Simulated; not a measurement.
# NbAgCl3: one candidate structure, part 2 of 2

Aim: relax NbAgCl3 from this start, tetragonal perovskite type (P4mm, No. 99), and see where it ends.

DFT PBE, scalar-relativistic, plane waves, PAW. The steps go on from the part before.

### Step 4. Relaxing cell and atoms

input.yaml

```yaml
crystal:
  lattice:
    - [4.9553563658, 0.0, 0.0]
    - [0.0, 4.9553563658, 0.0]
    - [0.0, 0.0, 4.9185165364]
  atoms:
    - { symbol: Nb, position: [0.5, 0.5, 0.4660583492] }
    - { symbol: Ag, position: [0.0, 0.0, 0.1112631439] }
    - { symbol: Cl, position: [0.5, 0.5, 0.9632224785] }
    - { symbol: Cl, position: [0.0, 0.5, 0.4597280142] }
    - { symbol: Cl, position: [0.5, 0.0, 0.4597280142] }
basis:
  ecutwfc: 420
kpoints:
  mp_grid: { grid: [8, 8, 8] }
hamiltonian:
  xc: pbe
scf:
  occupations: { method: gaussian, width: 0.1 }
output:
  forces: true
  stress: true
  eigenvalues: true
  write_density: true
  write_potential: true
  elf: true
  volumetric_format: npy
relax:
  adjacent_minimum: "off"
  f_tol: 0.01
  max_steps: 80
  cell: { stress_tol: 0.05 }
```

Command:

```sh
dft run input.yaml --threads 1 --pin off --max-ram 2560MiB --backend cpu --events-out ev --progress --plain --runs-dir out
```

What it wrote:

```text
Warning: RAYON_NUM_THREADS=1 ignored (pool sized by the plan → 1); use --threads N
[... 10 set-up lines as earlier in the session ...]
Crystal: 5 atoms, lattice volume = 120.777 Å³
Basis set: ecut = 420 eV, 2365 PW (Γ), exchange–correlation on 72×72×72 points (8 copies of the dense FFT grid, shifted against one another)
Bands: 32, of which v1, the nominal top of the filled ones, is band 27 counted from 1 (26 counted from 0)
[... 1 set-up line as earlier in the session ...]
Space group: P4mm (ITA 99), of the structure as read, at distance tolerance 4.9e-5 Å
k-points: 75 of 512 (time reversal used)
[... 10 set-up lines as earlier in the session ...]
SCF iter   1: F=—  HF=-15383.196709 eV  |F-HF|=—  |Δ(HF+E_count)|=         —  Δρ=5.88e-3  dr2=1.32e-1  ethr=1.77e-3  ⟨swp⟩=6.2  Hψ=9777  notcnv=0
preconditioner: auto → LDOS  [metal: Δε(μ)=0.007 eV  Ē_g=8.324 eV  σ=0.100 eV  W_gap=0.04  n_scr=26 (ndim 8)  ℏωp=20.6 eV  f_vac=0.079  D(μ)=6.31/eV (n_scr^D=56)  β→1.0]
SCF iter   2: F=—  HF=-15383.176777 eV  |F-HF|=—  |Δ(HF+E_count)|=   1.99e-2  Δρ=3.62e-3  dr2=1.83e-2  ethr=2.48e-4  ⟨swp⟩=2.8  Hψ=4065  notcnv=0  defer=5
SCF iter   3: F=—  HF=-15383.176528 eV  |F-HF|=—  |Δ(HF+E_count)|=   2.49e-4  Δρ=3.10e-3  dr2=1.54e-2  ethr=3.44e-5  ⟨swp⟩=2.0  Hψ=4224  notcnv=0  defer=5
SCF iter   4: F=—  HF=-15383.173398 eV  |F-HF|=—  |Δ(HF+E_count)|=   3.13e-3  Δρ=8.83e-4  dr2=7.36e-4  ethr=2.90e-5  ⟨swp⟩=2.8  Hψ=4385  notcnv=0  defer=5
SCF iter   5: F=—  HF=-15383.173316 eV  |F-HF|=—  |Δ(HF+E_count)|=   8.27e-5  Δρ=2.65e-4  dr2=9.67e-5  ethr=1.39e-6  ⟨swp⟩=2.0  Hψ=4792  notcnv=0  defer=9
SCF iter   6: F=—  HF=-15383.173398 eV  |F-HF|=—  |Δ(HF+E_count)|=   8.27e-5  Δρ=7.50e-5  dr2=7.19e-6  ethr=1.83e-7  ⟨swp⟩=2.4  Hψ=3840  notcnv=0  defer=10
SCF iter   7: F=—  HF=-15383.173404 eV  |F-HF|=—  |Δ(HF+E_count)|=   5.20e-6  Δρ=2.52e-5  dr2=1.09e-6  ethr=1.36e-8  ⟨swp⟩=2.0  Hψ=3531  notcnv=0  defer=10
SCF iter   8: F=—  HF=-15383.173404 eV  |F-HF|=—  |Δ(HF+E_count)|=   3.27e-7  Δρ=1.31e-5  dr2=3.93e-7  ethr=2.05e-9  ⟨swp⟩=2.0  Hψ=3484  notcnv=0  defer=10
SCF iter   9: F=—  HF=-15383.173404 eV  |F-HF|=—  |Δ(HF+E_count)|=   6.74e-9  Δρ=6.99e-6  dr2=1.14e-7  ethr=7.42e-10  ⟨swp⟩=2.2  Hψ=3287  notcnv=0  defer=10
SCF iter  10: F=-15383.173404 eV  HF=-15383.173404 eV  |F-HF|=1.04e-8  |Δ(HF+E_count)|=   1.43e-8  Δρ=3.25e-6  dr2=1.68e-8  ethr=1.89e-10  ⟨swp⟩=8.9  Hψ=14621  notcnv=0
SCF 1 converged in 10 iterations: F = -15383.173404 eV  dr2 = 1.68e-8
relax step   1: F+E_penalty+E_count = -15383.17340382 eV  Δ(F+E_penalty+E_count) = +0.000e0 eV  max|allowed force component| = 8.970e-2 eV/Å  Δτ_max = 0.0000 Å  P = +0.024 GPa  Ω = 120.777 Å³  (10 SCF iters, dr2 threshold 1.00e-7 eV, accepted)
Crystal: 5 atoms, lattice volume = 120.793 Å³
Basis set: ecut = 420 eV, 2357 PW (Γ), exchange–correlation on 72×72×72 points (8 copies of the dense FFT grid, shifted against one another)
[... 2 set-up lines as earlier in the session ...]
iter 1 solved again at ethr=7.16e-6 eV; its pass at ethr=3.10e-3 eV (dr2=3.80e-3 eV) is discarded
SCF iter   1: F=—  HF=-15383.178292 eV  |F-HF|=—  |Δ(HF+E_count)|=         —  Δρ=1.93e-3  dr2=4.24e-3  ethr=7.16e-6  ⟨swp⟩=2.0  Hψ=10956  notcnv=0
preconditioner: auto → LDOS  [metal: Δε(μ)=0.003 eV  Ē_g=8.305 eV  σ=0.100 eV  W_gap=0.02  n_scr=26 (ndim 8)  ℏωp=20.6 eV  f_vac=0.071  D(μ)=6.74/eV (n_scr^D=80)  β→1.0]
SCF iter   2: F=—  HF=-15383.178262 eV  |F-HF|=—  |Δ(HF+E_count)|=   3.01e-5  Δρ=1.37e-3  dr2=3.22e-3  ethr=7.16e-6  ⟨swp⟩=2.0  Hψ=4292  notcnv=0
SCF iter   3: F=—  HF=-15383.177321 eV  |F-HF|=—  |Δ(HF+E_count)|=   9.41e-4  Δρ=2.06e-4  dr2=4.87e-5  ethr=6.07e-6  ⟨swp⟩=2.0  Hψ=3735  notcnv=0
SCF iter   4: F=—  HF=-15383.177425 eV  |F-HF|=—  |Δ(HF+E_count)|=   1.03e-4  Δρ=7.42e-5  dr2=8.85e-6  ethr=9.19e-8  ⟨swp⟩=2.0  Hψ=3793  notcnv=0
SCF iter   5: F=—  HF=-15383.177424 eV  |F-HF|=—  |Δ(HF+E_count)|=   1.09e-6  Δρ=2.82e-5  dr2=1.18e-6  ethr=1.67e-8  ⟨swp⟩=2.0  Hψ=4188  notcnv=0
SCF iter   6: F=-15383.177423 eV  HF=-15383.177424 eV  |F-HF|=3.92e-7  |Δ(HF+E_count)|=   2.82e-7  Δρ=1.70e-5  dr2=4.81e-7  ethr=9.43e-10  ⟨swp⟩=10.0  Hψ=17210  notcnv=0
SCF 2 converged in 6 iterations: F = -15383.177423 eV  dr2 = 4.81e-7
relax step   2: F+E_penalty+E_count = -15383.17742340 eV  Δ(F+E_penalty+E_count) = -4.020e-3 eV  max|allowed force component| = 8.792e-2 eV/Å  Δτ_max = 0.0192 Å  P = -0.007 GPa  Ω = 120.793 Å³  energy of the carried Pulay correction = -1.746e-6 eV  (6 SCF iters, dr2 threshold 5.00e-7 eV, accepted)
Crystal: 5 atoms, lattice volume = 120.505 Å³
Basis set: ecut = 420 eV, 2389 PW (Γ), exchange–correlation on 72×72×72 points (8 copies of the dense FFT grid, shifted against one another)
iter 1 solved again at ethr=4.03e-5 eV; its pass at ethr=3.10e-3 eV (dr2=2.13e-2 eV) is discarded
SCF iter   1: F=—  HF=-15383.182421 eV  |F-HF|=—  |Δ(HF+E_count)|=         —  Δρ=4.30e-3  dr2=2.16e-2  ethr=4.03e-5  ⟨swp⟩=1.5  Hψ=11277  notcnv=0
preconditioner: auto → LDOS  [metal: Δε(μ)=0.009 eV  Ē_g=8.303 eV  σ=0.100 eV  W_gap=0.05  n_scr=26 (ndim 8)  ℏωp=20.6 eV  f_vac=0.063  D(μ)=6.18/eV (n_scr^D=56)  β→1.0]
SCF iter   2: F=—  HF=-15383.182457 eV  |F-HF|=—  |Δ(HF+E_count)|=   3.51e-5  Δρ=3.26e-3  dr2=1.80e-2  ethr=4.03e-5  ⟨swp⟩=2.0  Hψ=4347  notcnv=0
SCF iter   3: F=—  HF=-15383.177083 eV  |F-HF|=—  |Δ(HF+E_count)|=   5.37e-3  Δρ=4.45e-4  dr2=2.04e-4  ethr=3.40e-5  ⟨swp⟩=2.0  Hψ=3785  notcnv=0
SCF iter   4: F=—  HF=-15383.177160 eV  |F-HF|=—  |Δ(HF+E_count)|=   7.66e-5  Δρ=1.42e-4  dr2=3.11e-5  ethr=3.85e-7  ⟨swp⟩=2.0  Hψ=4033  notcnv=0
SCF iter   5: F=—  HF=-15383.177157 eV  |F-HF|=—  |Δ(HF+E_count)|=   2.67e-6  Δρ=7.20e-5  dr2=7.75e-6  ethr=5.86e-8  ⟨swp⟩=2.1  Hψ=3589  notcnv=0
SCF iter   6: F=—  HF=-15383.177157 eV  |F-HF|=—  |Δ(HF+E_count)|=   3.80e-7  Δρ=3.95e-5  dr2=2.04e-6  ethr=1.46e-8  ⟨swp⟩=2.0  Hψ=4247  notcnv=0
SCF iter   7: F=—  HF=-15383.177157 eV  |F-HF|=—  |Δ(HF+E_count)|=   3.88e-7  Δρ=1.65e-5  dr2=5.05e-7  ethr=3.85e-9  ⟨swp⟩=2.0  Hψ=4224  notcnv=0
SCF iter   8: F=-15383.177157 eV  HF=-15383.177157 eV  |F-HF|=4.02e-8  |Δ(HF+E_count)|=   5.58e-8  Δρ=5.78e-6  dr2=7.26e-8  ethr=9.11e-10  ⟨swp⟩=8.3  Hψ=15206  notcnv=0
the search or the solves at the SCF's close seem to have found levels that the self-consistency loop had missed (the run counts 1). By its estimate they hold under 1e-12 electrons; where the run keeps them, the occupations were computed again with them
SCF 3 converged in 8 iterations: F = -15383.177157 eV  dr2 = 7.26e-8
relax step   3: F+E_penalty+E_count = -15383.17715679 eV  Δ(F+E_penalty+E_count) = +2.666e-4 eV  max|allowed force component| = 2.277e-1 eV/Å  Δτ_max = 0.0473 Å  P = +0.109 GPa  Ω = 120.505 Å³  energy of the carried Pulay correction = +3.007e-5 eV  (8 SCF iters, dr2 threshold 4.83e-7 eV, rejected (line search))
[... 16 lines left out ...]
relax step   4: F+E_penalty+E_count = -15383.17988840 eV  Δ(F+E_penalty+E_count) = -2.465e-3 eV  max|allowed force component| = 3.593e-2 eV/Å  Δτ_max = 0.0230 Å  P = -0.039 GPa  Ω = 120.852 Å³  energy of the carried Pulay correction = -8.301e-6 eV  (11 SCF iters, accepted)
[... 11 lines left out ...]
relax step   5: F+E_penalty+E_count = -15383.18010516 eV  Δ(F+E_penalty+E_count) = -2.168e-4 eV  max|allowed force component| = 1.055e-2 eV/Å  Δτ_max = 0.0087 Å  P = +0.018 GPa  Ω = 120.735 Å³  energy of the carried Pulay correction = +4.634e-6 eV  (6 SCF iters, dr2 threshold 8.07e-8 eV, accepted)
[... 12 lines left out ...]
relax step   6: F+E_penalty+E_count = -15383.18013137 eV  Δ(F+E_penalty+E_count) = -2.621e-5 eV  max|allowed force component| = 7.476e-3 eV/Å  Δτ_max = 0.0068 Å  P = -0.039 GPa  Ω = 120.918 Å³  energy of the carried Pulay correction = -1.559e-5 eV  (8 SCF iters, dr2 threshold 6.96e-9 eV, accepted)
[... 15 lines left out ...]
relax step   7: F+E_penalty+E_count = -15383.18022569 eV  Δ(F+E_penalty+E_count) = -9.431e-5 eV  max|allowed force component| = 1.644e-2 eV/Å  Δτ_max = 0.0211 Å  P = -0.010 GPa  Ω = 121.017 Å³  energy of the carried Pulay correction = -2.644e-5 eV  (11 SCF iters, accepted)
[... 13 lines left out ...]
relax step   8: F+E_penalty+E_count = -15383.18027213 eV  Δ(F+E_penalty+E_count) = -4.644e-5 eV  max|allowed force component| = 3.584e-3 eV/Å  Δτ_max = 0.0200 Å  P = -0.003 GPa  Ω = 121.175 Å³  energy of the carried Pulay correction = -4.380e-5 eV  (9 SCF iters, dr2 threshold 1.69e-8 eV, accepted)
[... 1 set-up line as earlier in the session ...]
iter 1 solved again at ethr=6.19e-7 eV; its pass at ethr=3.10e-3 eV (dr2=3.28e-4 eV) is discarded
SCF iter   1: F=—  HF=-15383.180211 eV  |F-HF|=—  |Δ(HF+E_count)|=         —  Δρ=2.28e-5  dr2=6.08e-8  ethr=6.19e-7  ⟨swp⟩=3.0  Hψ=15286  notcnv=0
eigensolver tolerance schedule: the retry pair's looser diagonalisation over-reported the residual by 5393.65 of it (diagonalisation noise at an unbounded share of the residual, at the tolerance the schedule requests for it); recorded, not acted on — ethr = c·dr2/N_el stays at c = 1.0e-1
preconditioner: auto → LDOS  [metal: Δε(μ)=0.005 eV  Ē_g=8.316 eV  σ=0.100 eV  W_gap=0.03  n_scr=26 (ndim 8)  ℏωp=20.5 eV  f_vac=0.081  D(μ)=6.46/eV (n_scr^D=72)  β→1.0]
SCF iter   2: F=—  HF=-15383.180315 eV  |F-HF|=—  |Δ(HF+E_count)|=   1.04e-4  Δρ=6.22e-6  dr2=2.26e-8  ethr=1.15e-10  ⟨swp⟩=3.1  Hψ=5787  notcnv=0
SCF iter   3: F=—  HF=-15383.180315 eV  |F-HF|=—  |Δ(HF+E_count)|=   3.44e-9  Δρ=2.69e-6  dr2=4.96e-9  ethr=4.27e-11  ⟨swp⟩=2.0  Hψ=4334  notcnv=0
SCF iter   4: F=—  HF=-15383.180315 eV  |F-HF|=—  |Δ(HF+E_count)|=   8.80e-9  Δρ=1.19e-6  dr2=9.50e-10  ethr=9.37e-12  ⟨swp⟩=2.0  Hψ=4339  notcnv=0
SCF iter   5: F=—  HF=-15383.180315 eV  |F-HF|=—  |Δ(HF+E_count)|=   2.51e-9  Δρ=3.79e-7  dr2=2.70e-10  ethr=1.79e-12  ⟨swp⟩=2.2  Hψ=4258  notcnv=0
SCF iter   6: F=—  HF=-15383.180315 eV  |F-HF|=—  |Δ(HF+E_count)|=  1.20e-10  Δρ=1.62e-7  dr2=7.28e-11  ethr=1.00e-12  ⟨swp⟩=1.0  Hψ=2400  notcnv=0
SCF iter   7: F=-15383.180315 eV  HF=-15383.180315 eV  |F-HF|=7.28e-12  |Δ(HF+E_count)|=  1.82e-12  Δρ=7.53e-8  dr2=1.42e-11  ethr=1.00e-12  ⟨swp⟩=5.1  Hψ=9884  notcnv=0
SCF 9 converged in 7 iterations: F = -15383.180315 eV  dr2 = 1.42e-11
relax step   9: F+E_penalty+E_count = -15383.18031491 eV  Δ(F+E_penalty+E_count) = -4.278e-5 eV  max|allowed force component| = 3.565e-3 eV/Å  Δτ_max = 0.0000 Å  P = -0.003 GPa  Ω = 121.175 Å³  stress off target by 3.08e-2 GPa  SCF on the basis re-selected at this cell (its energy is not comparable with the rows above)  (7 SCF iters)
basis re-selected at this cell: Δ(F+E_penalty+E_count) = -4.278e-5 eV, ΔP = -0.000 GPa vs the last step (what re-selecting the basis moved, of the pressure what is left beyond the Pulay correction that the steps carried, after the strain that the cell walked since its last selection, with what the two solves' SCF thresholds leave and, on support functions, any second-order correction that the steps lacked; it is no measure of the basis error at this ecutwfc). This SCF's stress stands 3.08e-2 GPa from its target on what of the cell is left free (relax.cell.stress_tol is 5.00e-2 GPa) and its largest allowed force component is 3.57e-3 eV/Å (relax.f_tol is 1.00e-2 eV/Å): within both
SCF converged after 7 iterations
Free energy (F): -15383.180315 eV
Harris-Foulkes:  -15383.180315 eV  (|F-HF|=7.28e-12)
Internal energy: -15383.147998 eV  (E = F + TS)
E sigma→0 (E₀):  -15383.164156 eV
Entropy (-TS):   -0.032317 eV (-6.463 meV/atom)
Fermi energy:    8.181921 eV
--- Per-component energies (eV) ---
  E_band       = -632.461478
  E_kinetic    = 1405.240871
  E_local      = -5314.638346  (includes V_loc(G=0)·N_el)
  E_nonlocal   = 291.007585
  E_hartree    = 2154.748944
  E_xc         = -677.058466
  E_vxc        = -807.612252  (∫ρ·V_xc dr)
  E_paw        = -8957.591983  (= ΣΔE_a)
  E_vpaw       = -515.957803  (= ΣTr[D̂ρ^β])
  E_aug_tail   = 0.000596  (compensation charges beyond the density's cutoff)
  E_ewald      = -4284.857199
  E_smearing   = -0.032317  (= −TS)
  E_closure    = 0.000000  (closes the sum)
  Σ components = -15383.180315   (vs F -15383.180315, Δ=0.00e0)
--- Forces (eV/Å), atoms counted from 1 ---
  atom   1  Nb     0.00000000    -0.00000000     0.00356513
  atom   2  Ag     0.00000000     0.00000000     0.00013484
  atom   3  Cl     0.00000000     0.00000000    -0.00297786
  atom   4  Cl     0.00000000     0.00000000    -0.00036176
  atom   5  Cl    -0.00000000    -0.00000000    -0.00036176
  max |Σ_I F_I| component: 1.40e-6 eV/Å
--- Stress (GPa, compression-positive) ---
        0.011084       0.000000       0.000000
        0.000000       0.011084       0.000000
        0.000000       0.000000      -0.030822
  P = ⅓ Tr σ = -0.0029 GPa (-0.029 kbar)
--- Band table (eV; the first three rows and the last of 75) ---
  k-point 0: bands = ["-83.4045", "-47.9566", "-46.9437", "-46.9332", "-46.9332", "-24.1297", "-24.0683", "-24.0683", "-9.5039", "-8.8863", "-8.8531", "1.6930", "1.6930", "1.8328", "3.1178", "3.1178", "3.1319", "3.6141", "3.7748", "3.7748", "4.0522", "4.2610", "4.5948", "4.6014", "4.6014", "7.0022", "7.0022", "7.0695", "7.3059", "8.4774", "8.5272", "11.7817"]
  k-point 1: bands = ["-83.4045", "-47.9566", "-46.9437", "-46.9332", "-46.9332", "-24.1327", "-24.0682", "-24.0682", "-9.4708", "-8.8850", "-8.8355", "1.6884", "1.7106", "1.7106", "3.0862", "3.0862", "3.0890", "3.3540", "3.6639", "3.6639", "4.0549", "4.2298", "4.6187", "4.6187", "4.6188", "7.0702", "7.2452", "7.2452", "7.4827", "8.4783", "8.8812", "12.0363"]
  k-point 2: bands = ["-83.4045", "-47.9565", "-46.9437", "-46.9332", "-46.9332", "-24.1398", "-24.0681", "-24.0681", "-9.3953", "-8.8817", "-8.7851", "1.2979", "1.7603", "1.7603", "2.8900", "2.9830", "2.9830", "2.9920", "3.4550", "3.4550", "4.0614", "4.2092", "4.6696", "4.6696", "4.6709", "7.0719", "7.8133", "7.8133", "7.9362", "8.4807", "9.4471", "11.7306"]
  k-point 74: bands = ["-83.4045", "-47.9561", "-46.9437", "-46.9332", "-46.9332", "-24.1493", "-24.0823", "-24.0823", "-8.7880", "-8.7880", "-8.6730", "0.1003", "1.0934", "1.2250", "1.3386", "1.5995", "1.5995", "3.4983", "3.9100", "3.9100", "4.1594", "4.1599", "4.6096", "4.6096", "4.8719", "7.8409", "9.2188", "9.2508", "9.2508", "12.6326", "12.7126", "12.7126"]
--- Relaxed structure (8 steps of the walk, 7 accepted, 1 SCFs on fresh bases) ---
  F+E_penalty+E_count = -15383.18031491 eV   max|allowed force component| = 3.565e-3 eV/Å   (the final SCF, on the basis selected at the relaxed cell)
  cell:  # Å, volume = 121.1748 Å³
    - [4.985409147525568, -9.65363206227951e-35, 2.8767823545592946e-32]
    - [-9.65363206227951e-35, 4.985409147525568, 0.0]
    - [2.8553953617096324e-32, 0.0, 4.875404814669519]
  atoms:
    - { symbol: Nb, position: [0.5, 0.5, 0.4735397266100012] }
    - { symbol: Ag, position: [6.363030623968928e-34, -4.118046071574423e-84, 0.1150100335416175] }
    - { symbol: Cl, position: [0.5, 0.5, 0.9692902484846947] }
    - { symbol: Cl, position: [-1.637335671725999e-33, 0.5, 0.45107999568184287] }
    - { symbol: Cl, position: [0.5, -1.3363823550460978e-51, 0.45107999568184287] }
```

Wall time 6 min (1 thread of Intel Xeon Platinum 8259CL at 2.50GHz (Skylake/Cascade Lake), shared host); peak memory 0.6 GiB.

Relaxation path:

| step | energy from step 1 (eV/cell) | largest force component (eV/Å) | pressure (GPa) | volume (Å³) |
| --- | --- | --- | --- | --- |
| 1 | 0.0000 | 0.0897 | 0.02 | 120.78 |
| 2 | -0.0040 | 0.0879 | -0.01 | 120.79 |
| 3 | -0.0038 | 0.2277 | 0.11 | 120.50 |
| 4 | -0.0065 | 0.0359 | -0.04 | 120.85 |
| 5 | -0.0067 | 0.0106 | 0.02 | 120.73 |
| 6 | -0.0067 | 0.0075 | -0.04 | 120.92 |
| 7 | -0.0068 | 0.0164 | -0.01 | 121.02 |
| 8 | -0.0069 | 0.0036 | 0.00 | 121.17 |
| 9 | -0.0069 | 0.0036 | 0.00 | 121.17 |

Step 1 is the start. Step 9 repeats the geometry before it on a plane-wave basis chosen anew for that cell, so its energy need not be comparable with the rows above. Step 3 was tried and not accepted.

|  | before | after | change |
| --- | --- | --- | --- |
| a (Å) | 4.955 | 4.985 | +0.6 % |
| b (Å) | 4.955 | 4.985 | +0.6 % |
| c (Å) | 4.919 | 4.875 | -0.9 % |
| volume (Å³/atom) | 24.16 | 24.23 | +0.3 % |
| shortest distance (Å) | 2.445 | 2.417 | -1.2 % |
| space group (0.01 Å) | P4mm | P4mm | same |

The run keeps the 8 symmetry operations of the start, so it could not have lowered the symmetry.

Density in a lattice plane of the grid's cell (edges 4.99 and 4.88 Å, at 0.500 of the third edge), which holds Nb and Cl.

Ten even steps from ' ' (0.01 e/Å³) to '@' (5.05 e/Å³):
```
                ..::--..  ..--::..              
                ..::--::::::--::..              
                ....::------::....              
                  ......::......                
                      ......                    
                                                
....                ....::....                ..
::::....        ..::--++++++--::..        ....::
------::..      ..==##@@@@@@##==..      ..::----
..::--::....    ::++%%@@@@@@%%++::    ....::--::
  ..----::..  ..::++%%@@@@@@%%++::..  ..::----..
..::--::....    ..==##@@@@@@##==..    ....::--::
------::..      ..::==++**++==::..      ..::----
::::....          ....::::::....          ....::
....                                          ..
                                                
                    ..........                  
                  ..::::--::::..                
                ..::----::----::..              
                ..::--..  ..--::..              
```
Columns run along the first of these edges and rows up along the second, over one cell in 24 and 20 even steps from the bottom left corner. Atoms in the plane (fractional): Nb at (0.50, 0.47), Cl at (0.50, 0.97), Cl at (1.00, 0.45).

ELF in the same plane.

Values, 12 rows by 12 columns:
```
0.01 0.01 0.12 0.62 0.86 0.77 0.50 0.77 0.86 0.62 0.12 0.01
0.04 0.02 0.04 0.36 0.76 0.84 0.83 0.84 0.76 0.36 0.04 0.02
0.41 0.27 0.08 0.11 0.34 0.49 0.52 0.49 0.34 0.11 0.08 0.27
0.81 0.75 0.43 0.12 0.15 0.22 0.23 0.22 0.15 0.12 0.43 0.75
0.86 0.87 0.75 0.19 0.32 0.72 0.70 0.72 0.32 0.19 0.75 0.87
0.48 0.77 0.82 0.24 0.39 0.68 0.29 0.68 0.39 0.24 0.82 0.77
0.39 0.74 0.82 0.26 0.38 0.73 0.50 0.73 0.38 0.26 0.82 0.74
0.83 0.85 0.75 0.22 0.24 0.58 0.62 0.58 0.24 0.22 0.75 0.85
0.83 0.77 0.44 0.12 0.13 0.15 0.13 0.15 0.13 0.12 0.44 0.77
0.46 0.31 0.08 0.12 0.46 0.67 0.72 0.67 0.46 0.12 0.08 0.31
0.06 0.03 0.04 0.39 0.80 0.85 0.81 0.85 0.80 0.39 0.04 0.03
0.01 0.01 0.11 0.63 0.86 0.74 0.37 0.74 0.86 0.63 0.11 0.01
```
Columns run along the first of these edges and rows up along the second, over one cell in 12 and 12 even steps from the bottom left corner. Atoms in the plane (fractional): Nb at (0.50, 0.47), Cl at (0.50, 0.97), Cl at (1.00, 0.45).

Both are smooth fields of the valence electrons: close to the nuclei they are not physical.

The highest ELF values outside the cores: 0.88 in the shell around Cl, 0.8 Å from Cl.

### Step 5. Changed: ecutwfc left out

input.yaml

```yaml
crystal:
  lattice:
    - [4.9854091475, 0.0, 0.0]
    - [0.0, 4.9854091475, 0.0]
    - [0.0, 0.0, 4.8754048147]
  atoms:
    - { symbol: Nb, position: [0.5, 0.5, 0.4735397266] }
    - { symbol: Ag, position: [0.0, 0.0, 0.1150100335] }
    - { symbol: Cl, position: [0.5, 0.5, 0.9692902485] }
    - { symbol: Cl, position: [0.0, 0.5, 0.4510799957] }
    - { symbol: Cl, position: [0.5, 0.0, 0.4510799957] }
kpoints:
  mp_grid: { grid: [8, 8, 8] }
hamiltonian:
  xc: pbe
scf:
  occupations: { method: gaussian, width: 0.1 }
output:
  forces: true
  eigenvalues: true
  stress: true
```

Command:

```sh
dft run input.yaml --threads 1 --pin off --max-ram 2560MiB --backend cpu --events-out ev --progress --plain --runs-dir out
```

What it wrote, cut to the lines that bear on the results:

```text
Warning: RAYON_NUM_THREADS=1 ignored (pool sized by the plan → 1); use --threads N
[...]
[... 5 set-up lines as earlier in the session ...]
[...]
Crystal: 5 atoms, lattice volume = 121.175 Å³
[...]
  atom   2  Ag    -0.00000000     0.00000000     0.00024592
  atom   3  Cl    -0.00000000     0.00000000    -0.00289462
  atom   4  Cl     0.00000000     0.00000000    -0.00032962
  atom   5  Cl     0.00000000     0.00000000    -0.00032962
[...]
--- Stress (GPa, compression-positive) ---
        0.011171       0.000000       0.000000
        0.000000       0.011171       0.000000
        0.000000       0.000000      -0.030894
  P = ⅓ Tr σ = -0.0029 GPa (-0.029 kbar)
--- Band table (eV; the first three rows and the last of 75) ---
[...]
```

It took 29 s on 1 thread of Intel Xeon Platinum 8259CL at 2.50GHz (Skylake/Cascade Lake), shared host; peak memory 0.52 GiB.

| run | ending | energy change | pressure (GPa) | gap (eV) | force (eV/Å) | cycles | time |
| --- | --- | --- | --- | --- | --- | --- | --- |
| step 4 | converged | 0 | 0.0 | 0.00 | 0.00 | - | 6 min |
| variant | converged | 0.0 meV/atom | 0.0 | 0.00 | 0.00 | 8 | 29 s |

The changed keys (ecutwfc) make no visible difference here (energy 0.0 meV/atom).

### Step 6. Results

The summary covers parts 1 to 2. Changes of volume or cell count from the first structure of part 1.

Formation energies count from the elements, computed with the same settings in runs not shown here.

| quantity | value |
| --- | --- |
| cell | a = 4.985 Å, b = 4.985 Å, c = 4.875 Å, α = 90.00°, β = 90.00°, γ = 90.00° |
| space group | P4mm (No. 99) |
| volume | 24.23 Å³/atom |
| gap on the mesh | none (metal) |
| formation energy from the elements | -0.399 eV/atom |

The space group stayed P4mm, and from the first guess the volume went from 19.44 to 24.23 Å³/atom. With -0.40 eV/atom it lies under the elements, which doesn't yet make it stable against other compounds of them. The final runs have no spin polarisation, so no magnetic state was tried and one may lie lower.
